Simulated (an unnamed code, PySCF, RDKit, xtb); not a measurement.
# Isomers of Al2H4S2F2, a sample narrowed down, part 2 of 2

Which of a sample of isomers of Al2H4S2F2 is the most stable in the gas at 298.15 K, and what are its properties? The sample is small against all isomers, and the most stable one of this formula need not be in it. One structure proposed beforehand is put among the starts (marked given), to see whether the search confirms or beats it.

xtb, the unnamed code and PySCF; isolated molecules.

**10. The final energy**

Single points at CCSD(T)/def2-SVP + MP2/def2-TZVPP - MP2/def2-SVP on the refined geometries decide the order.

c286a, CCSD(T)/def2-SVP:

Input file input.yaml:

```yaml
crystal:
  periodic: [false, false, false]
  atoms:
    - {symbol: Al, position_ang: [-2.348027, -0.049847, -1.667936]}
    - {symbol: Al, position_ang: [0.388088, -0.691220, -0.699058]}
    - {symbol: F, position_ang: [-2.483569, 1.531915, -1.144236]}
    - {symbol: F, position_ang: [-0.603268, -0.203862, -2.180505]}
    - {symbol: S, position_ang: [-1.743391, -1.255685, 0.264637]}
    - {symbol: S, position_ang: [1.188446, 1.124842, 0.227227]}
    - {symbol: H, position_ang: [-3.325655, -0.724368, -2.687213]}
    - {symbol: H, position_ang: [-1.805465, -0.176875, 1.079370]}
    - {symbol: H, position_ang: [1.231085, -1.980892, -1.007156]}
    - {symbol: H, position_ang: [0.094865, 1.857350, -0.091157]}
basis:
  gaussian: {orbitals: def2-SVP}
correlation: {method: ccsd_t, frozen_orbitals: {F: 1, Al: 5, H: 0, S: 5}}
```

Started as:

```
$ dft run input.yaml --threads 2 --pin off --max-ram 5220MiB --events-out events.jsonl --progress --plain --runs-dir runs
```

Output, cut to the lines that bear on the results:

```text
Warning: RAYON_NUM_THREADS=2 ignored (pool sized by the plan → 2); use --threads N
Functional definition: HF
  name "HF"
[...]
1096 factors; integrals over basis functions are off by at most 1.2e-3 eV
[...]
mean field -40268.41441701 eV, -1479.8369349135 hartree, gradient 1.4e-6 eV, S^2 0.000000; 0 other end points of the search recorded, 0 dependent functions left out
22 core orbitals not correlated: weight in the atoms' cores, before any rotation towards them, 1.000 or more for the frozen orbitals, at most 0.000 for the correlated occupied ones
reference -40268.41441701 eV, -1479.8369349135 hartree; 18, 18 occupied and 80, 80 virtual orbitals, 1096 factors
second order -20.95517777 eV of doubles, -0.00000000 eV of singles
cycle   1  -21.75502150 eV  change   -8.0e-1 eV  update   1.1e-1
[...]
cycle   8  -22.38266871 eV  change    4.2e-5 eV  update   3.9e-5
perturbative correction -0.45664345 eV, -0.0167813373 hartree
Total energy: -40291.25372918 eV, -1480.6762641545 hartree
```

Wall time 11 s (2 threads of Arm Neoverse V2, shared host); peak memory 0.55 GiB.

**11. c286a at MP2/def2-TZVPP**

Changes to input.yaml since step 10:

```diff
@@ -14,3 +14,4 @@
 basis:
-  gaussian: {orbitals: def2-SVP}
-correlation: {method: ccsd_t, frozen_orbitals: {F: 1, Al: 5, H: 0, S: 5}}
+  gaussian: {orbitals: def2-TZVPP}
+total_charge: 0
+correlation: {method: mp2, frozen_orbitals: {F: 1, Al: 5, H: 0, S: 5}}
```

Started as:

```
$ dft run input.yaml --threads 2 --pin off --max-ram 5220MiB --events-out events.jsonl --progress --plain --runs-dir runs
```

Output, cut to the lines that bear on the results:

```text
Warning: RAYON_NUM_THREADS=2 ignored (pool sized by the plan → 2); use --threads N
[... 2 set-up lines as earlier in the session ...]
[...]
1695 factors; integrals over basis functions are off by at most 1.3e-3 eV
[...]
mean field -40287.41747361 eV, -1480.5352843627 hartree, gradient 1.1e-6 eV, S^2 0.000000; 0 other end points of the search recorded, 0 dependent functions left out
22 core orbitals not correlated: weight in the atoms' cores, before any rotation towards them, 1.000 or more for the frozen orbitals, at most 0.000 for the correlated occupied ones
reference -40287.41747361 eV, -1480.5352843627 hartree; 18, 18 occupied and 246, 246 virtual orbitals, 1695 factors
second order -27.90106614 eV of doubles, -0.00000000 eV of singles
Total energy: -40315.31853975 eV, -1481.5606296315 hartree
```

It took 8.4 s on 2 threads of Arm Neoverse V2, shared host; peak memory 0.82 GiB.

**12. c890a at CCSD(T)/def2-SVP**

Input file input.yaml:

```yaml
crystal:
  periodic: [false, false, false]
  atoms:
    - {symbol: Al, position_ang: [1.390293, -0.422304, -0.751742]}
    - {symbol: Al, position_ang: [-0.945012, 0.468832, 1.231563]}
    - {symbol: F, position_ang: [0.862274, -0.743807, -2.306529]}
    - {symbol: F, position_ang: [-2.453466, 0.521313, 0.509596]}
    - {symbol: S, position_ang: [-0.062727, -1.655782, 0.658112]}
    - {symbol: S, position_ang: [0.473691, 1.697634, -0.216759]}
    - {symbol: H, position_ang: [2.889408, -0.543123, -0.294816]}
    - {symbol: H, position_ang: [-0.973596, -1.851892, -0.326184]}
    - {symbol: H, position_ang: [-0.685730, 0.820964, 2.741435]}
    - {symbol: H, position_ang: [-0.412134, 1.656965, -1.241778]}
basis:
  gaussian:
    orbitals: def2-SVP
correlation:
  method: ccsd_t
  frozen_orbitals: {F: 1, Al: 5, H: 0, S: 5}
```

Started as:

```
$ dft run input.yaml --threads 2 --pin off --max-ram 5220MiB --events-out events.jsonl --progress --plain --runs-dir runs
```

Output, cut to the lines that bear on the results:

```text
Warning: RAYON_NUM_THREADS=2 ignored (pool sized by the plan → 2); use --threads N
[... 2 set-up lines as earlier in the session ...]
[...]
1094 factors; integrals over basis functions are off by at most 1.2e-3 eV
[...]
mean field -40268.15412961 eV, -1479.8273695280 hartree, gradient 9.7e-7 eV, S^2 0.000000; 0 other end points of the search recorded, 0 dependent functions left out
22 core orbitals not correlated: weight in the atoms' cores, before any rotation towards them, 1.000 or more for the frozen orbitals, at most 0.000 for the correlated occupied ones
reference -40268.15412961 eV, -1479.8273695280 hartree; 18, 18 occupied and 80, 80 virtual orbitals, 1094 factors
second order -21.01700948 eV of doubles, -0.00000000 eV of singles
cycle   1  -21.79259031 eV  change   -7.8e-1 eV  update   1.1e-1
[...]
cycle   9  -22.42274419 eV  change   -6.9e-6 eV  update   1.3e-5
perturbative correction -0.46241392 eV, -0.0169933981 hartree
Total energy: -40291.03928772 eV, -1480.6683835764 hartree
```

Wall time 12 s (2 threads of Arm Neoverse V2, shared host); peak memory 0.55 GiB.

**13. Free energies and the winner**

Energies in kcal/mol from c286b; G adds the thermal terms to the CCSD(T)/def2-SVP + MP2/def2-TZVPP - MP2/def2-SVP energy. The columns left of the relaxed level are at the tight-binding geometries.

```csv
label,SMILES,spin,GFN2-xTB,HF/STO-3G,r2SCAN-D4/def2-SVP,PBE0-D4/def2-SVP,HF/def2-SVP,MP2/def2-SVP,CCSD(T)/def2-SVP + MP2/def2-TZVPP - MP2/def2-SVP,G,share at equilibrium,T1
c286b,[F][AlH]1[F][AlH]([SH])[SH]1 ‡,singlet,0.0,0.0,0.0,0.0,0.0,0.0,0.0,0.0,48.2 %,0.011
c286a,[F][AlH]1[F][AlH]([SH])[SH]1 ‡,singlet,-0.2,-2.7,-2.0,-0.2,0.4,0.1,0.2,0.2,32.6 %,0.011
c286d,[F][AlH]1[F][AlH]([SH])[SH]1 ‡,singlet,0.7,-1.5,-2.2,0.8,0.6,0.7,0.3,0.6,18.7 %,0.011
c890a,[F][AlH]1[SH][AlH]([F])[SH]1 ‡,singlet,-4.5,18.4,2.3,3.0,6.4,4.6,1.8,2.8,0.4 %,0.012
```

‡ marks the bonded skeleton alone, with all bonds drawn single: no Lewis structure was assigned that passes a check against the bond lengths.

Lowest found: c286b, `[F][AlH]1[F][AlH]([SH])[SH]1` ‡, a singlet. Bond lengths: Al1–F3 1.827 Å, Al2–F3 1.843 Å, Al1–F4 1.666 Å, Al1–S5 2.361 Å, Al2–S5 2.391 Å, Al2–S6 2.191 Å, Al1–H7 1.566 Å, S5–H8 1.354 Å, Al2–H9 1.574 Å, S6–H10 1.352 Å. Some angles: Al1–F3–Al2 109.6°, F3–Al1–F4 106.6°, F3–Al1–S5 86.6°, F4–Al1–S5 106.3°, F3–Al2–S5 85.4°, F3–Al2–S6 108.9°, S5–Al2–S6 110.0°, Al1–S5–Al2 78.3°, F3–Al1–H7 111.1°, F4–Al1–H7 123.7°.

```xyz
10

Al   -2.7748   -0.5167   -0.4735
Al    0.1528    0.1341   -0.5169
F    -1.4691    0.5249    0.2671
F    -3.6061    0.4506   -1.5454
S    -1.0512   -1.5496   -1.7138
S     0.6990    1.7699   -1.8688
H    -3.4701   -1.4049    0.6130
H    -1.2598   -0.7975   -2.8208
H     1.1095   -0.5130    0.5521
H     1.9936    1.7345   -1.4809
```

‡ marks the bonded skeleton alone, with all bonds drawn single: no Lewis structure was assigned that passes a check against the bond lengths.

**14. Density, orbitals and dipole (PBE0/def2-SVPD)**

Input file input.yaml:

```yaml
crystal:
  periodic: [false, false, false]
  atoms:
    - symbol: Al
      position_ang: [-2.774823, -0.516723, -0.473543]
    - symbol: Al
      position_ang: [0.152774, 0.134110, -0.516875]
    - symbol: F
      position_ang: [-1.469080, 0.524939, 0.267083]
    - symbol: F
      position_ang: [-3.606080, 0.450590, -1.545438]
    - symbol: S
      position_ang: [-1.051168, -1.549568, -1.713835]
    - symbol: S
      position_ang: [0.699050, 1.769878, -1.868802]
    - symbol: H
      position_ang: [-3.470090, -1.404949, 0.613001]
    - symbol: H
      position_ang: [-1.259769, -0.797516, -2.820807]
    - symbol: H
      position_ang: [1.109532, -0.513009, 0.552084]
    - symbol: H
      position_ang: [1.993588, 1.734464, -1.480859]
basis:
  gaussian:
    orbitals: def2-SVPD
hamiltonian:
  xc: pbe0
output: {forces: true, orbitals: {seedname: orbitals}}
```

Started as:

```
$ dft run input.yaml --threads 2 --pin off --max-ram 5220MiB --events-out events.jsonl --progress --plain --runs-dir runs
```

Output, cut to the lines that bear on the results:

```text
Warning: RAYON_NUM_THREADS=2 ignored (pool sized by the plan → 2); use --threads N
[... 2 set-up lines as earlier in the session ...]
[...]
1676 factors; integrals over basis functions are off by at most 1.2e-3 eV
[...]
mean field -40337.95881830 eV, -1482.3926445221 hartree, gradient 3.9e-5 eV, S^2 0.000000; 0 other end points of the search recorded, 0 dependent functions left out
[...]
Atom 5 at     0.699050     1.769878    -1.868802 Å, force     0.027633     0.124252    -0.086271 eV/Å
Atom 6 at    -3.470090    -1.404949     0.613001 Å, force     0.011536     0.009012    -0.000035 eV/Å
Atom 7 at    -1.259769    -0.797516    -2.820807 Å, force    -0.006639     0.015926    -0.013583 eV/Å
Atom 8 at     1.109532    -0.513009     0.552084 Å, force    -0.007963     0.017456    -0.005542 eV/Å
Atom 9 at     1.993588     1.734464    -1.480859 Å, force     0.035912     0.008225     0.002958 eV/Å
Dipole moment:     0.287861    -0.323863     0.067189 e Å
```

Wall time 6.9 s (2 threads of Arm Neoverse V2, shared host); peak memory 0.59 GiB.

**15. Electronic excitations (TD-CAM-B3LYP/def2-SVPD)**

An in-house driver calls PySCF's response routines at TD-CAM-B3LYP/def2-SVPD; it has no typed input.

Output:

```text
coarse grid: 11152 points
cycle   1  E = -1482.7987242990  dE =  1.748e-01  |g| = 7.469e-01  |ddm| = 3.466e+00
cycle   2  E = -1482.7528549079  dE =  4.587e-02  |g| = 1.007e+00  |ddm| = 1.502e+00
cycle   3  E = -1482.9148173353  dE = -1.620e-01  |g| = 6.820e-02  |ddm| = 7.141e-01
cycle   4  E = -1482.9159151653  dE = -1.098e-03  |g| = 3.080e-02  |ddm| = 1.383e-01
cycle   5  E = -1482.9161372560  dE = -2.221e-04  |g| = 9.486e-03  |ddm| = 4.341e-02
cycle   6  E = -1482.9161532810  dE = -1.603e-05  |g| = 2.780e-03  |ddm| = 9.479e-03
cycle   7  E = -1482.9161550339  dE = -1.753e-06  |g| = 5.027e-04  |ddm| = 4.054e-03
final grid: 91968 points
cycle   8  E = -1483.0745509838  dE = -1.230e-05  |g| = 1.749e-03  |ddm| = 2.533e-02
cycle   9  E = -1483.0745509962  dE = -1.236e-08  |g| = 1.889e-03  |ddm| = 3.944e-03
cycle  10  E = -1483.0745515507  dE = -5.545e-07  |g| = 2.418e-04  |ddm| = 1.345e-03
cycle  11  E = -1483.0745515615  dE = -1.089e-08  |g| = 6.525e-05  |ddm| = 3.072e-04
cycle  12  E = -1483.0745515629  dE = -1.370e-09  |g| = 1.755e-05  |ddm| = 1.465e-04
cycle  13  E = -1483.0745515630  dE = -1.255e-10  |g| = 3.082e-06  |ddm| = 3.368e-05
converged SCF energy = -1483.0745515630

Static polarisability (au): isotropic 89.723, principal 82.314 84.138 102.718

Singlet excitations
state   eV       nm        f      main configurations
  1   6.0915    203.5   0.01697   H->L+2 0.25, H->L 0.24, H->L+1 0.13
  2   6.3721    194.6   0.04451   H->L+1 0.39, H->L 0.34
  3   6.7916    182.6   0.03233   H->L+2 0.47, H->L+1 0.22
  4   6.9713    177.8   0.04021   H->L+4 0.34, H->L 0.25, H->L+8 0.10
  5   7.2578    170.8   0.00992   H->L+3 0.41, H->L+8 0.23, H-2->L 0.10
  6   7.3415    168.9   0.02354   H-2->L 0.35, H-3->L 0.20
  7   7.4481    166.5   0.00748   H-1->L+2 0.43, H-1->L 0.22
  8   7.4688    166.0   0.05900   H-1->L+1 0.32, H-3->L 0.26

Triplet excitations (Tamm-Dancoff, eV): 5.6514 6.0158 6.3330
```

The roots found:

```csv
excited state,energy (eV),strength
1,6.091,0.0170
2,6.372,0.0445
3,6.792,0.0323
4,6.971,0.0402
5,7.258,0.0099
6,7.341,0.0235
7,7.448,0.0075
8,7.469,0.0590
```

**16. NMR shieldings (GIAO PBE0/pcSseg-1)**

An in-house driver calls PySCF's response routines at GIAO PBE0/pcSseg-1; it has no typed input.

Output:

```text
coarse grid: 11152 points
cycle   1  E = -1482.6966583278  dE =  2.352e-01  |g| = 7.778e-01  |ddm| = 2.945e+00
cycle   2  E = -1482.5749947059  dE =  1.217e-01  |g| = 1.219e+00  |ddm| = 1.369e+00
cycle   3  E = -1482.8037545480  dE = -2.288e-01  |g| = 8.405e-02  |ddm| = 8.259e-01
cycle   4  E = -1482.8051103345  dE = -1.356e-03  |g| = 3.836e-02  |ddm| = 1.124e-01
cycle   5  E = -1482.8053476996  dE = -2.374e-04  |g| = 8.902e-03  |ddm| = 3.073e-02
cycle   6  E = -1482.8053603665  dE = -1.267e-05  |g| = 3.246e-03  |ddm| = 8.203e-03
cycle   7  E = -1482.8053619894  dE = -1.623e-06  |g| = 4.821e-04  |ddm| = 2.748e-03
final grid: 91968 points
cycle   8  E = -1482.8531739979  dE = -2.830e-05  |g| = 4.522e-03  |ddm| = 1.822e-02
cycle   9  E = -1482.8531737979  dE =  2.000e-07  |g| = 4.551e-03  |ddm| = 9.608e-03
cycle  10  E = -1482.8531783119  dE = -4.514e-06  |g| = 6.187e-04  |ddm| = 5.031e-03
cycle  11  E = -1482.8531783682  dE = -5.624e-08  |g| = 1.373e-04  |ddm| = 4.081e-04
cycle  12  E = -1482.8531783710  dE = -2.837e-09  |g| = 3.399e-05  |ddm| = 1.255e-04
cycle  13  E = -1482.8531783713  dE = -2.942e-10  |g| = 8.893e-06  |ddm| = 4.599e-05
converged SCF energy = -1482.8531783713

GIAO shielding tensors (ppm)
atom      isotropic    diamagn.    paramagn.     s11        s22        s33       span
  0 Al     465.648     792.407    -326.760    411.901    442.141    542.901    130.999
  1 Al     413.075     795.290    -382.215    358.815    381.827    498.582    139.767
  2 F      315.709     475.334    -159.624    287.518    301.434    358.177     70.659
  3 F      340.813     465.901    -125.087    275.128    334.287    413.025    137.897
  4 S      684.902    1059.647    -374.744    608.906    699.685    746.116    137.210
  5 S      731.125    1058.502    -327.377    672.956    713.549    806.870    133.914
  6 H       27.005      27.771      -0.766     23.571     23.763     33.680     10.108
  7 H       29.235      29.412      -0.177     23.546     25.279     38.879     15.333
  8 H       26.684      29.671      -2.986     23.109     24.162     32.782      9.672
  9 H       30.680      29.968       0.712     23.428     26.326     42.285     18.857
```

Isotropic shieldings (absolute, not shifts):

```csv
atoms,shielding (ppm)
Al1,465.6
Al2,413.1
F3,315.7
F4,340.8
S5,684.9
S6,731.1
H7,27.00
H8,29.23
H9,26.68
H10,30.68
```

**17. The cation at the same geometry (PBE0/def2-SVPD)**

Changes to input.yaml since step 14:

```diff
@@ -26,4 +26,7 @@
     orbitals: def2-SVPD
+total_charge: 1
+magnetization:
+  spin_polarized: true
+  initial_magnetization: 1
 hamiltonian:
-  xc: pbe0
-output: {forces: true, orbitals: {seedname: orbitals}}
+  xc: {name: PBE0}
```

Started as:

```
$ dft run input.yaml --threads 2 --pin off --max-ram 5220MiB --events-out events.jsonl --progress --plain --runs-dir runs
```

Output, cut to the lines that bear on the results:

```text
Warning: RAYON_NUM_THREADS=2 ignored (pool sized by the plan → 2); use --threads N
[... 2 set-up lines as earlier in the session ...]
[...]
1666 factors; their error is unknown
[...]
mean field -40328.04866444 eV, -1482.0284530850 hartree, gradient 2.7e-5 eV, S^2 0.755987; 5 other end points of the search recorded, 0 dependent functions left out
reference -40328.04872224 eV, -1482.0284552090 hartree; 40, 39 occupied and 140, 141 virtual orbitals, 1666 factors
Total energy: -40328.04872224 eV, -1482.0284552090 hartree
```

Wall time 21 s (2 threads of Arm Neoverse V2, shared host); peak memory 0.94 GiB.

Difference from the parent: 9.91 eV.

**18. The anion at the same geometry (PBE0/def2-SVPD)**

Input file input.yaml:

```yaml
crystal:
  periodic: [false, false, false]
  atoms:
    - {symbol: Al, position_ang: [-2.774823, -0.516723, -0.473543]}
    - {symbol: Al, position_ang: [0.152774, 0.134110, -0.516875]}
    - {symbol: F, position_ang: [-1.469080, 0.524939, 0.267083]}
    - {symbol: F, position_ang: [-3.606080, 0.450590, -1.545438]}
    - {symbol: S, position_ang: [-1.051168, -1.549568, -1.713835]}
    - {symbol: S, position_ang: [0.699050, 1.769878, -1.868802]}
    - {symbol: H, position_ang: [-3.470090, -1.404949, 0.613001]}
    - {symbol: H, position_ang: [-1.259769, -0.797516, -2.820807]}
    - {symbol: H, position_ang: [1.109532, -0.513009, 0.552084]}
    - {symbol: H, position_ang: [1.993588, 1.734464, -1.480859]}
basis:
  gaussian: {orbitals: def2-SVPD}
scf: {lower_state_search: "off"}
hamiltonian: {xc: {name: PBE0}}
total_charge: -1
magnetization: {spin_polarized: true, initial_magnetization: 1}
```

Started as:

```
$ dft run input.yaml --threads 2 --pin off --max-ram 5220MiB --events-out events.jsonl --progress --plain --runs-dir runs
```

Output, cut to the lines that bear on the results:

```text
Warning: RAYON_NUM_THREADS=2 ignored (pool sized by the plan → 2); use --threads N
[... 2 set-up lines as earlier in the session ...]
[...]
1666 factors; their error is unknown
[...]
mean field -40337.35789841 eV, -1482.3705611233 hartree, gradient 4.0e-6 eV, S^2 0.751308; 0 other end points of the search recorded, 0 dependent functions left out
reference -40337.35794455 eV, -1482.3705628188 hartree; 41, 40 occupied and 139, 140 virtual orbitals, 1666 factors
Total energy: -40337.35794455 eV, -1482.3705628188 hartree
Checks for a lower state left out: stability, starts, cluster_reference, orbital_swaps, neighbouring_geometries, increment
```

Wall time 23 s (2 threads of Arm Neoverse V2, shared host); peak memory 0.91 GiB.

Parent less the species with the added electron: -0.60 eV. The extra electron isn't bound at this geometry, so the number measures the basis, not the molecule.

**19. The triplet at the same geometry (PBE0/def2-SVPD)**

Input file input.yaml:

```yaml
crystal:
  periodic: [false, false, false]
  atoms:
    - symbol: Al
      position_ang: [-2.774823, -0.516723, -0.473543]
    - symbol: Al
      position_ang: [0.152774, 0.134110, -0.516875]
    - symbol: F
      position_ang: [-1.469080, 0.524939, 0.267083]
    - symbol: F
      position_ang: [-3.606080, 0.450590, -1.545438]
    - symbol: S
      position_ang: [-1.051168, -1.549568, -1.713835]
    - symbol: S
      position_ang: [0.699050, 1.769878, -1.868802]
    - symbol: H
      position_ang: [-3.470090, -1.404949, 0.613001]
    - symbol: H
      position_ang: [-1.259769, -0.797516, -2.820807]
    - symbol: H
      position_ang: [1.109532, -0.513009, 0.552084]
    - symbol: H
      position_ang: [1.993588, 1.734464, -1.480859]
basis:
  gaussian:
    orbitals: def2-SVPD
magnetization:
  spin_polarized: true
  initial_magnetization: 2
hamiltonian:
  xc: pbe0
```

Started as:

```
$ dft run input.yaml --threads 2 --pin off --max-ram 5220MiB --events-out events.jsonl --progress --plain --runs-dir runs
```

Output, cut to the lines that bear on the results:

```text
Warning: RAYON_NUM_THREADS=2 ignored (pool sized by the plan → 2); use --threads N
[... 2 set-up lines as earlier in the session ...]
[...]
1666 factors; their error is unknown
[...]
mean field -40332.27938796 eV, -1482.1839293066 hartree, gradient 5.2e-6 eV, S^2 2.005276; 8 other end points of the search recorded, 0 dependent functions left out
reference -40332.27944034 eV, -1482.1839312315 hartree; 41, 39 occupied and 139, 141 virtual orbitals, 1666 factors
Total energy: -40332.27944034 eV, -1482.1839312315 hartree
```

It took 47 s on 2 threads of Arm Neoverse V2, shared host; peak memory 1.3 GiB.

It lies 5.68 eV above the singlet.

**20. Results**

The summary covers parts 1 to 2.

| quantity | value |
| --- | --- |
| lowest structure found | [F][AlH]1[F][AlH]([SH])[SH]1 ‡, singlet |
| next finalist | [F][AlH]1[F][AlH]([SH])[SH]1 ‡, singlet, 0.2 kcal/mol higher in G |
| share at equilibrium, among the finalists | 48.2 % |
| funnel | 55 starts, 49 minima at GFN2-xTB, 13 screening runs, 2 rescued, 5 relaxed, 4 ranked |
| dipole moment (PBE0/def2-SVPD) | 2.11 D |
| HOMO energy (PBE0/def2-SVPD) | -7.76 eV |
| LUMO energy (PBE0/def2-SVPD) | -0.77 eV |
| HOMO–LUMO gap (PBE0/def2-SVPD) | 6.99 eV |
| lowest excitation (TD-CAM-B3LYP/def2-SVPD) | 6.09 eV (f = 0.017) |
| strongest of the states computed, same level | 7.47 eV (f = 0.059) |
| lowest triplet excitation, same level, Tamm-Dancoff | 5.65 eV |
| vertical ionisation energy | 9.91 eV |
| vertical electron affinity | -0.60 eV (unbound: the value depends on the basis) |
| vertical triplet less singlet | +5.68 eV |

**Reading.** The lowest structure found is `[F][AlH]1[F][AlH]([SH])[SH]1` ‡. The next finalist is drawn with the same bonds. At 0.2 kcal/mol the two aren't resolved. HF/STO-3G, r2SCAN-D4/def2-SVP, PBE0-D4/def2-SVP, HF/def2-SVP and MP2/def2-SVP already put its bonding pattern lowest among the structures in one piece; GFN2-xTB favours the singlet [F][AlH-]1[SH+][AlH-]([F])[SH+]1. 20 minima inside the window were never screened. The search beats the structure proposed beforehand. Lowest found is not proven lowest: the search is finite, and each finalist counts with one conformer.

‡ marks the bonded skeleton alone, with all bonds drawn single: no Lewis structure was assigned that passes a check against the bond lengths.
